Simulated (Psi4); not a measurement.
**CH4F2Si (SMILES C[SiH](F)F): HSE06/cc-pVDZ**

Aim: the energy change on altering one bond length of CH4F2Si at HSE06/cc-pVDZ, from 2 runs. 

Program for the calculation: Psi4 1.11.

1 further run of the same task is left out (it didn't finish).

## 1. The system as given

CH4F2Si: 8 atoms, total charge 0, spin state singlet. SMILES: `C[SiH](F)F`. Geometry: relaxed at PBE0-D4/def2-TZVP.

Bond lengths: C1–Si2 1.840 Å, Si2–F3 1.591 Å, Si2–F4 1.591 Å, C1–H5 1.092 Å, C1–H6 1.093 Å, C1–H7 1.093 Å, Si2–H8 1.477 Å. Some angles: C1–Si2–F3 109.8°, C1–Si2–F4 109.8°, F3–Si2–F4 106.8°, C1–Si2–H8 114.8°, F3–Si2–H8 107.6°, F4–Si2–H8 107.6°, Si2–C1–H5 110.7°, Si2–C1–H6 110.6°, Si2–C1–H7 110.6°, H5–C1–H6 108.3°.

## 2. Energy and forces at HSE06/cc-pVDZ

ch4f2si.xyz reads:

```xyz
8
CH4F2Si
C     -0.387100     0.881700    -0.174700
Si     0.329300    -0.775200     0.180600
F      1.916300    -0.678300     0.226700
F     -0.035400    -1.783900    -0.994000
H     -0.013400     1.269000    -1.125400
H     -0.122700     1.591000     0.613300
H     -1.476800     0.824400    -0.231400
H     -0.118100    -1.385700     1.449000
```

ch4f2si_ase.py reads:

```python
import numpy as np
from ase.calculators.psi4 import Psi4
from ase.io import read

atoms = read('ch4f2si.xyz')
calc = Psi4(atoms=atoms, method='hse06', basis='cc-pVDZ', memory='2200MB', num_threads=1, charge=0, multiplicity=1, label='calc')
calc.psi4.set_options({'puream': True, 'e_convergence': 1e-09, 'd_convergence': 1e-08, 'scf_type': 'pk', 'dft_radial_points': 99, 'dft_spherical_points': 590})
atoms.calc = calc

forces = atoms.get_forces()
print(f'energy: {atoms.get_potential_energy():.6f} eV')
print('forces / eV A^-1')
print(np.round(forces, 5))
```

Command:

```bash
$ python ch4f2si_ase.py
```

calc.dat:

```text
gradient() will perform analytic gradient computation.

   => Loading Basis Set <=

    Name: CC-PVDZ
    Role: ORBITAL
    Keyword: BASIS

         ---------------------------------------------------------
                                   SCF
                              RKS Reference
                        1 Threads,   2098 MiB Core
         ---------------------------------------------------------

  ==> Geometry <==

    Molecular point group: c1
    Full point group: C1

    Geometry (in Angstrom), charge = 0, multiplicity = 1:

       Center              X                  Y                   Z               Mass
    ------------   -----------------  -----------------  -----------------  -----------------
         C           -0.857280327725     1.559322973736    -0.041656687209    12.000000000000
         SI          -0.140880327725    -0.097577026264     0.313643312791    27.976926534650
         F            1.446119672275    -0.000677026264     0.359743312791    18.998403162730
         F           -0.505580327725    -1.106277026264    -0.860956687209    18.998403162730
         H           -0.483580327725     1.946622973736    -0.992356687209     1.007825032230
         H           -0.592880327725     2.268622973736     0.746343312791     1.007825032230
         H           -1.946980327725     1.502022973736    -0.098356687209     1.007825032230
         H           -0.588280327725    -0.708077026264     1.582043312791     1.007825032230

  Running in c1 symmetry.

  Rotational constants: A =      0.22612  B =      0.20293  C =      0.12434 [cm^-1]
  Rotational constants: A =   6778.84478  B =   6083.67208  C =   3727.58435 [MHz]
  Nuclear repulsion =  183.047944540804366

  Charge       = 0
  Multiplicity = 1
  Electrons    = 42
  Nalpha       = 21
  Nbeta        = 21

  ==> Algorithm <==

  SCF Algorithm Type is PK.
  DIIS enabled.
  MOM disabled.
  Fractional occupation disabled.
  Guess Type is SAD.
  Energy threshold   = 1.00e-09
  Density threshold  = 1.00e-08
  Integral threshold = 1.00e-12

  ==> Primary Basis <==

  Basis Set: CC-PVDZ
    Blend: CC-PVDZ
    Number of shells: 38
    Number of basis functions: 80
    Number of Cartesian functions: 84
    Spherical Harmonics?: true
    Max angular momentum: 2

  ==> DFT Potential <==

   => LibXC <=

    Version 7.1.2

   => Composite Functional: HSE06 <=

    HSE06 Hyb-GGA Exchange-Correlation Functional

    Deriv               =              1
    GGA                 =           TRUE
    Meta                =          FALSE

    Exchange Hybrid     =           TRUE
    MP2 Hybrid          =          FALSE

   => Exchange Functionals <=

    1.0000   short-range part of the PBE (default w=0 gives PBEh) [omega = 0.1100]
    -0.2500   short-range part of the PBE (default w=0 gives PBEh) [omega = 0.1100]

   => Exact (HF) Exchange <=

    -0.2500            HF,LR [omega = 0.1100]
    0.2500               HF

   => Correlation Functionals <=

    1.0000   Perdew, Burke & Ernzerhof

   => LibXC Density Thresholds  <==

    XC_HYB_GGA_XC_HSE06:  1.00E-15

   => Molecular Quadrature <=

    Radial Scheme          =       TREUTLER
    Pruning Scheme         =           NONE
    Nuclear Scheme         =       TREUTLER

    Blocking Scheme        =         OCTREE
    BS radius alpha        =              1
    Pruning alpha          =              1
    Radial Points          =             99
    Spherical Points       =            590
    Total Points           =         444260
    Total Blocks           =           3204
    Max Points             =            256
    Max Functions          =             80
    Weights Tolerance      =       1.00E-15

  ==> Integral Setup <==

  Using in-core PK algorithm.
   Calculation information:
      Number of atoms:                   8
      Number of AO shells:              38
      Number of primitives:            136
      Number of atomic orbitals:        84
      Number of basis functions:        80

      Integral cutoff                 1.00e-12
      Number of threads:                 1

  Performing in-core PK
  Using 15751260 doubles for integral storage.
  We computed 268441 shell quartets total.
  Whereas there are 274911 unique shell quartets.

  Computing range-separated integrals for PK
  We computed 268441 wK shell quartets total.
  Whereas there are 274911 wK unique shell quartets.

  ==> DiskJK: Disk-Based J/K Matrices <==

    J tasked:                  Yes
    K tasked:                  Yes
    wK tasked:                 Yes
    Omega:               1.100E-01
    Memory [MiB]:              736
    Schwarz Cutoff:          1E-12

  Cached 100.0% of DFT collocation blocks in 0.818 [GiB].

  Minimum eigenvalue in the overlap matrix is 1.3419810808E-02.
  Reciprocal condition number of the overlap matrix is 2.6605192019E-03.
    Using symmetric orthogonalization.

  ==> Pre-Iterations <==

  SCF Guess: Superposition of Atomic Densities via on-the-fly atomic UHF (no occupation information).

   -------------------------
    Irrep   Nso     Nmo
   -------------------------
     A         80      80
   -------------------------
    Total      80      80
   -------------------------

  ==> Iterations <==

                        Total Energy        Delta E     RMS |[F,P]|

   @RKS iter SAD:  -528.94054304526207   -5.28941e+02   0.00000e+00
   @RKS iter   1:  -529.25026579670191   -3.09723e-01   9.17560e-03 ADIIS/DIIS
   @RKS iter   2:  -529.15245193302553    9.78139e-02   1.06257e-02 ADIIS/DIIS
   @RKS iter   3:  -529.48889289289457   -3.36441e-01   7.78787e-04 ADIIS/DIIS
   @RKS iter   4:  -529.48988787698818   -9.94984e-04   4.47551e-04 ADIIS/DIIS
   @RKS iter   5:  -529.49042386701433   -5.35990e-04   4.36861e-05 DIIS
   @RKS iter   6:  -529.49043119345595   -7.32644e-06   8.45490e-06 DIIS
   @RKS iter   7:  -529.49043143758877   -2.44133e-07   1.44756e-06 DIIS
   @RKS iter   8:  -529.49043144581390   -8.22513e-09   1.77182e-07 DIIS
   @RKS iter   9:  -529.49043144555003    2.63867e-10   3.90987e-08 DIIS
   @RKS iter  10:  -529.49043144555685   -6.82121e-12   5.91116e-09 DIIS
  Energy and wave function converged.

  ==> Post-Iterations <==

   Electrons on quadrature grid:
      Ntotal   =   42.0000020568 ; deviation = 2.057e-06

    Orbital Energies [Eh]
    ---------------------

    Doubly Occupied:

       1A    -66.331782     2A    -24.759815     3A    -24.759808
       4A    -10.221822     5A     -5.388794     6A     -3.725518
       7A     -3.722977     8A     -3.719621     9A     -1.215921
      10A     -1.196414    11A     -0.727825    12A     -0.561745
      13A     -0.487358    14A     -0.473034    15A     -0.458709
      16A     -0.431371    17A     -0.417184    18A     -0.416466
      19A     -0.402294    20A     -0.389682    21A     -0.325092

    Virtual:

      22A      0.044575    23A      0.054947    24A      0.057640
      25A      0.104329    26A      0.112282    27A      0.124324
      28A      0.163195    29A      0.267972    30A      0.305973
      31A      0.347361    32A      0.355515    33A      0.364580
      34A      0.406465    35A      0.430656    36A      0.509809
      37A      0.549129    38A      0.550717    39A      0.623731
      40A      0.627488    41A      0.692375    42A      0.705615
      43A      0.803970    44A      0.838283    45A      1.051197
      46A      1.068360    47A      1.098519    48A      1.201937
      49A      1.237801    50A      1.244562    51A      1.325279
      52A      1.330201    53A      1.381212    54A      1.393386
      55A      1.458517    56A      1.485334    57A      1.605882
      58A      1.618576    59A      1.630138    60A      1.729077
      61A      1.742256    62A      1.920210    63A      1.954395
      64A      2.109038    65A      2.121427    66A      2.195318
      67A      2.298147    68A      2.422564    69A      2.459500
      70A      2.462627    71A      3.537573    72A      3.553114
      73A      3.563493    74A      3.564865    75A      3.578020
      76A      3.641394    77A      3.683075    78A      3.737792
      79A      3.866866    80A      3.875536

    Final Occupation by Irrep:
              A
    DOCC [    21 ]
    NA   [    21 ]
    NB   [    21 ]

  @RKS Final Energy:  -529.49043144555685

   => Energetics <=

    Nuclear Repulsion Energy =            183.0479445408043659
    One-Electron Energy =               -1097.9791323736012600
    Two-Electron Energy =                 422.8751093356914339
    DFT Exchange-Correlation Energy =     -37.4343529484513837
    Empirical Dispersion Energy =           0.0000000000000000
    VV10 Nonlocal Energy =                  0.0000000000000000
    Total Energy =                       -529.4904314455568510

Computation Completed

Properties will be evaluated at   0.000000,   0.000000,   0.000000 [a0]

Properties computed using the SCF density matrix

 Multipole Moments:

 ------------------------------------------------------------------------------------
     Multipole            Electronic (a.u.)      Nuclear  (a.u.)        Total (a.u.)
 ------------------------------------------------------------------------------------

 L = 1.  Multiply by 2.5417464519 to convert [e a0] to [Debye]
 Dipole X            :          3.7479148           -4.2762117           -0.5282969
 Dipole Y            :         -5.1033462            5.7380870            0.6347409
 Dipole Z            :         -1.3701788            1.6399405            0.2697617
 Magnitude           :                                                    0.8687721

 ------------------------------------------------------------------------------------

	total time  =         52 seconds =       0.87 minutes

         ------------------------------------------------------------
                                   SCF GRAD
         ------------------------------------------------------------

  ==> Geometry <==

    Molecular point group: c1
    Full point group: C1

    Geometry (in Angstrom), charge = 0, multiplicity = 1:

       Center              X                  Y                   Z               Mass
    ------------   -----------------  -----------------  -----------------  -----------------
         C           -0.857280327725     1.559322973736    -0.041656687209    12.000000000000
         SI          -0.140880327725    -0.097577026264     0.313643312791    27.976926534650
         F            1.446119672275    -0.000677026264     0.359743312791    18.998403162730
         F           -0.505580327725    -1.106277026264    -0.860956687209    18.998403162730
         H           -0.483580327725     1.946622973736    -0.992356687209     1.007825032230
         H           -0.592880327725     2.268622973736     0.746343312791     1.007825032230
         H           -1.946980327725     1.502022973736    -0.098356687209     1.007825032230
         H           -0.588280327725    -0.708077026264     1.582043312791     1.007825032230

  Nuclear repulsion =  183.047944540804366

  ==> Basis Set <==

  Basis Set: CC-PVDZ
    Blend: CC-PVDZ
    Number of shells: 38
    Number of basis functions: 80
    Number of Cartesian functions: 84
    Spherical Harmonics?: true
    Max angular momentum: 2

  ==> DirectJKGrad: Integral-Direct SCF Gradients <==

    Gradient:                    1
    J tasked:                  Yes
    K tasked:                  Yes
    wK tasked:                 Yes
    Omega:               1.100E-01
    Integrals threads:           1
    Schwarz Cutoff:          1E-12

  ==> DFT Potential <==

   => LibXC <=

    Version 7.1.2

   => Composite Functional: HSE06 <=

    HSE06 Hyb-GGA Exchange-Correlation Functional

    Deriv               =              1
    GGA                 =           TRUE
    Meta                =          FALSE

    Exchange Hybrid     =           TRUE
    MP2 Hybrid          =          FALSE

   => Exchange Functionals <=

    1.0000   short-range part of the PBE (default w=0 gives PBEh) [omega = 0.1100]
    -0.2500   short-range part of the PBE (default w=0 gives PBEh) [omega = 0.1100]

   => Exact (HF) Exchange <=

    -0.2500            HF,LR [omega = 0.1100]
    0.2500               HF

   => Correlation Functionals <=

    1.0000   Perdew, Burke & Ernzerhof

   => LibXC Density Thresholds  <==

    XC_HYB_GGA_XC_HSE06:  1.00E-15

   => Molecular Quadrature <=

    Radial Scheme          =       TREUTLER
    Pruning Scheme         =           NONE
    Nuclear Scheme         =       TREUTLER

    Blocking Scheme        =         OCTREE
    BS radius alpha        =              1
    Pruning alpha          =              1
    Radial Points          =             99
    Spherical Points       =            590
    Total Points           =         444260
    Total Blocks           =           3204
    Max Points             =            256
    Max Functions          =             80
    Weights Tolerance      =       1.00E-15

  -Total Gradient:
     Atom            X                  Y                   Z
    ------   -----------------  -----------------  -----------------
       1       -0.000005052929    -0.000104938391     0.000104237002
       2        0.024392214242    -0.017925835579    -0.022734604990
       3       -0.036197671273    -0.002253465232    -0.001068764195
       4        0.008357422113     0.022975706181     0.026779701284
       5       -0.002047451672    -0.001834023896     0.004934348730
       6       -0.001415674311    -0.003442979652    -0.004125909288
       7        0.005537632948     0.000493749600     0.000205219566
       8        0.001365239306     0.002036100815    -0.004022385860

	total time  =         36 seconds =       0.60 minutes
```

The script printed:

```text
energy: -14408.168526 eV
forces / eV A^-1
[[ 2.60000e-04  5.40000e-03 -5.36000e-03]
 [-1.25430e+00  9.21780e-01  1.16906e+00]
 [ 1.86136e+00  1.15880e-01  5.49600e-02]
 [-4.29760e-01 -1.18146e+00 -1.37707e+00]
 [ 1.05280e-01  9.43100e-02 -2.53730e-01]
 [ 7.28000e-02  1.77050e-01  2.12160e-01]
 [-2.84760e-01 -2.53900e-02 -1.05500e-02]
 [-7.02000e-02 -1.04700e-01  2.06840e-01]]
```

Run time: 91 s. Hardware: 1 thread of Intel Xeon Platinum 8259CL at 2.50GHz (Skylake/Cascade Lake), shared host; peak memory 1.3 GiB.

(Part 1 of 2 ends here.)
